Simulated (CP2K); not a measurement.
# SiHF3 (SMILES F[SiH](F)F) at HF/3-21G

Aim: the energy change on altering one bond length of SiHF3 at HF/3-21G, from 2 runs. 

Program for the calculation: CP2K 2026.2.

6 further runs of the same task are left out: 5 that didn't finish, 1 set aside as unsound or not needed.

## (1) The system as given

SiHF3: 5 atoms, total charge 0, spin state singlet. As SMILES, `F[SiH](F)F`. The shape is that of a PBE0-D4/def2-TZVP optimisation.

Bond lengths: F1–Si2 1.573 Å, Si2–F3 1.573 Å, Si2–F4 1.573 Å, Si2–H5 1.461 Å. Angles: F1–Si2–F3 108.3°, F1–Si2–F4 108.3°, F3–Si2–F4 108.3°, F1–Si2–H5 110.7°, F3–Si2–H5 110.7°, F4–Si2–H5 110.7°.

## (2) The energy at HF/3-21G

molecule.inp

```
&GLOBAL
 PROJECT_NAME molecule
 RUN_TYPE ENERGY
 PRINT_LEVEL MEDIUM
&END
&FORCE_EVAL
 METHOD Quickstep
 &DFT
  BASIS_SET_FILE_NAME ./3_21g.basis
  POTENTIAL_FILE_NAME POTENTIAL
  # Quickstep
  &QS
   METHOD GAPW
   EPS_DEFAULT 1.0E-10
  &END
  # real-space grids
  &MGRID
   CUTOFF 280
   REL_CUTOFF 50
   NGRIDS 4
  &END
  # no periodic images
  &POISSON
   PERIODIC NONE
   POISSON_SOLVER MULTIPOLE
  &END
  # self-consistent field
  &SCF
   SCF_GUESS ATOMIC
   EPS_SCF 1.0E-07
   MAX_SCF 80
   ADDED_MOS 5
   &DIAGONALIZATION
    ALGORITHM STANDARD
   &END
   &MIXING
    METHOD DIRECT_P_MIXING
    ALPHA 0.4
   &END
  &END
  &XC
   &XC_FUNCTIONAL NONE
   &END
   &HF
    FRACTION 1
    &SCREENING
     EPS_SCHWARZ 1.0E-10
    &END
    &MEMORY
     MAX_MEMORY 1050
    &END
   &END
  &END
  &PRINT
   &MOMENTS
    PERIODIC F
    REFERENCE COM
    MAX_MOMENT 1
   &END
   &MO ON
    ENERGIES T
    OCCUPATION_NUMBERS T
    NDIGITS 6
    &EACH
     QS_SCF 0
    &END
    ADD_LAST NUMERIC
   &END
   &LOWDIN ON
   &END
   &HIRSHFELD OFF
   &END
   &MO_MOLDEN ON
    NDIGITS 8
   &END
  &END
 &END
 &SUBSYS
  &CELL
   ABC 9.1 9.5 9.3
   PERIODIC NONE
  &END
  &COORD
   F     -0.447100    -0.082200     1.491300
   Si     0.040700     0.001700    -0.001800
   F     -0.597100     1.281400    -0.657200
   F     -0.495900    -1.263300    -0.767200
   H      1.499400     0.062400    -0.065100
  &END
  &TOPOLOGY
   &CENTER_COORDINATES
   &END
  &END
  &KIND F
   BASIS_SET 3-21G
   POTENTIAL ALL
   LEBEDEV_GRID 194
   RADIAL_GRID 100
  &END
  &KIND Si
   BASIS_SET 3-21G
   POTENTIAL ALL
   LEBEDEV_GRID 194
   RADIAL_GRID 100
  &END
  &KIND H
   BASIS_SET 3-21G
   POTENTIAL ALL
   LEBEDEV_GRID 194
   RADIAL_GRID 100
  &END
 &END
&END
```

Started as:

```
$ OMP_NUM_THREADS=1 cp2k.psmp -i molecule.inp -o molecule.out
```

Standard output:

```text
CP2K| version string:                                       CP2K version 2026.2
[...]
 GLOBAL| Method name                                                        CP2K
[...]
 GLOBAL| Run type                                                         ENERGY
[...]
 DFT| Spin restricted Kohn-Sham (RKS) calculation                            RKS
 DFT| Multiplicity                                                             1
[...]
 DFT| Charge                                                                   0
[...]
 QS| Method:                                                                GAPW
[...]
 QS| Density cutoff [a.u.]:                                                140.0
[...]
 QS| Relative density cutoff [a.u.]:                                        25.0
[...]
                             - Atoms:                                          5
[...]
                             - Spherical basis functions:                     42
[...]
 Number of electrons:                                                         42
[...]
     1 P_Mix/Diag. 0.40E+00    0.6     0.63623308      -584.9415408027 -5.85E+02
[...]
    16 DIIS/Diag.  0.14E-07    0.2     6.7757E-09      -584.8781105817 -5.68E-13
  *** SCF run converged in    16 steps ***
[...]
  Overlap energy of the core charge distribution:               0.00000023985410
  Self energy of the core charge distribution:               -440.76105025799143
  Core Hamiltonian energy:                                   -172.31460958781554
  Hartree energy:                                             104.19573190914410
  Exchange-correlation energy:                                  0.00000000000000
  Hartree-Fock Exchange energy:                               -51.17798787147580
[...]
                     Mulliken Population Analysis
 #  Atom  Element  Kind  Atomic population                           Net charge
       1     F        1          9.526049                             -0.526049
       2     Si       2         12.147561                              1.852439
       3     F        1          9.526119                             -0.526119
       4     F        1          9.526095                             -0.526095
       5     H        3          1.274176                             -0.274176
 # Total charge                             42.000000                 -0.000000
[...]
  Dipole moment [Debye]
    X=  0.1963883E+01 Y=  0.8174847E-01 Z= -0.8529948E-01  Total=      1.9674339
 ENERGY| Total FORCE_EVAL ( QS ) energy [hartree]           -584.878110581724741
[...]
```

Wall time 4.2 s (1 thread of Arm Neoverse V1, shared host); peak memory 0.44 GiB.

## (3) The distorted shape at the same level

molecule.inp

```
&GLOBAL
  PROJECT_NAME molecule
  RUN_TYPE ENERGY
  PRINT_LEVEL MEDIUM
&END GLOBAL

&FORCE_EVAL
  METHOD QS
  &DFT
    BASIS_SET_FILE_NAME ./3_21g.basis
    POTENTIAL_FILE_NAME POTENTIAL
    CHARGE 0
    MULTIPLICITY 1
    &QS
      METHOD GAPW
      EPS_DEFAULT 1.0E-10
    &END QS
    ! plane-wave cutoff in Ry
    &MGRID
      CUTOFF 280
      REL_CUTOFF 50
      NGRIDS 4
    &END MGRID
    &POISSON
      PERIODIC NONE
      POISSON_SOLVER MULTIPOLE
    &END POISSON
    &SCF
      SCF_GUESS ATOMIC
      EPS_SCF 1.0E-06
      MAX_SCF 40
      &OT ON
        MINIMIZER DIIS
        PRECONDITIONER FULL_ALL
      &END OT
      &OUTER_SCF
        EPS_SCF 1.0E-06
        MAX_SCF 8
      &END OUTER_SCF
    &END SCF
    ! functional
    &XC
      &XC_FUNCTIONAL NONE
      &END XC_FUNCTIONAL
      &HF
        FRACTION 1
        &SCREENING
          EPS_SCHWARZ 1.0E-10
          SCREEN_ON_INITIAL_P F
        &END SCREENING
        &INTERACTION_POTENTIAL
          POTENTIAL_TYPE COULOMB
        &END INTERACTION_POTENTIAL
        &MEMORY
          MAX_MEMORY 1050
        &END MEMORY
      &END HF
    &END XC
    &PRINT
      &MOMENTS
        PERIODIC F
        REFERENCE COM
        MAX_MOMENT 1
      &END MOMENTS
      &MO_CUBES
        NLUMO 5
        NHOMO -1
        WRITE_CUBE F
      &END MO_CUBES
      &LOWDIN ON
      &END LOWDIN
      &HIRSHFELD OFF
      &END HIRSHFELD
    &END PRINT
  &END DFT
  &SUBSYS
    &CELL
      ABC [angstrom] 9.6 11.1 10.2
      PERIODIC NONE
    &END CELL
    &COORD
      F      4.173115     6.217762     6.688497
      Si     4.660915     6.301662     5.195397
      F      4.023115     7.581362     4.539997
      F      3.480385     3.518638     3.511503
      H      6.119615     6.362362     5.132097
    &END COORD
    &KIND F
      BASIS_SET 3-21G
      POTENTIAL ALL
      LEBEDEV_GRID 194
      RADIAL_GRID 100
    &END KIND
    &KIND Si
      BASIS_SET 3-21G
      POTENTIAL ALL
      LEBEDEV_GRID 194
      RADIAL_GRID 100
    &END KIND
    &KIND H
      BASIS_SET 3-21G
      POTENTIAL ALL
      LEBEDEV_GRID 194
      RADIAL_GRID 100
    &END KIND
  &END SUBSYS
&END FORCE_EVAL
```

Started as:

```
$ OMP_NUM_THREADS=1 cp2k.psmp -i molecule.inp -o molecule.out
```

Standard output:

```text
CP2K| version string:                                       CP2K version 2026.2
[...]
 GLOBAL| Method name                                                        CP2K
[...]
 GLOBAL| Run type                                                         ENERGY
[...]
 DFT| Spin restricted Kohn-Sham (RKS) calculation                            RKS
 DFT| Multiplicity                                                             1
[...]
 DFT| Charge                                                                   0
[...]
 QS| Method:                                                                GAPW
[...]
 QS| Density cutoff [a.u.]:                                                140.0
[...]
 QS| Relative density cutoff [a.u.]:                                        25.0
[...]
                             - Atoms:                                          5
[...]
                             - Spherical basis functions:                     42
[...]
 Number of electrons:                                                         42
[...]
     1 OT DIIS     0.15E+00    0.6     0.36651544      -568.7436037363 -5.69E+02
[...]
    19 OT DIIS     0.15E+00    0.3     0.00000049      -584.5468872339 -3.69E-10
  *** SCF run converged in    19 steps ***
[...]
  Overlap energy of the core charge distribution:               0.00000017854362
  Self energy of the core charge distribution:               -440.76105025799143
  Core Hamiltonian energy:                                   -172.66437841745304
  Hartree energy:                                             104.66504552523453
  Exchange-correlation energy:                                  0.00000000000000
  Hartree-Fock Exchange energy:                               -50.91079888125455
[...]
                     Mulliken Population Analysis
 #  Atom  Element  Kind  Atomic population                           Net charge
       1     F        1          9.485608                             -0.485608
       2     Si       2         12.439273                              1.560727
       3     F        1          9.485702                             -0.485702
       4     F        1          9.440532                             -0.440532
       5     H        3          1.148887                             -0.148887
 # Total charge                             42.000000                  0.000000
[...]
  Dipole moment [Debye]
    X=  0.3869463E+01 Y=  0.4358247E+01 Z=  0.2501732E+01  Total=      6.3423757
[...]
 HOMO - LUMO gap [eV] :    6.544472
 ENERGY| Total FORCE_EVAL ( QS ) energy [hartree]           -584.546887233854477
[...]
```

Wall time 18 s (1 thread of Arm Neoverse V1, shared host); peak memory 0.57 GiB.

## (4) What came out

Level: HF/3-21G.

| quantity | value |
| --- | --- |
| first shape: total energy | -584.87811 Eh |
| first shape: dipole moment | 1.97 D |
| first shape: HOMO energy | -15.31 eV |
| first shape: LUMO energy | 5.72 eV |
| first shape: HOMO–LUMO gap | 21.03 eV |
| distorted shape: total energy | -584.54689 Eh |
| distorted shape: dipole moment | 6.34 D |
| distorted shape: HOMO energy | -9.08 eV |
| distorted shape: LUMO energy | -2.54 eV |
| distorted shape: HOMO–LUMO gap | 6.54 eV |
| energy change with the Si2–F4 bond stretched from 1.573 to 3.460 Å | 9.013 eV |

One bond (distorted shape) is far stretched, which a spin-restricted single reference describes badly; a broken-symmetry solution may lie lower. With the Si2–F4 bond stretched from 1.573 to 3.460 Å the energy rises by 9.01 eV (208 kcal/mol). The first shape isn't relaxed at this level, so the change isn't measured from a minimum. A restricted reference can't describe the breaking bond well at this length.
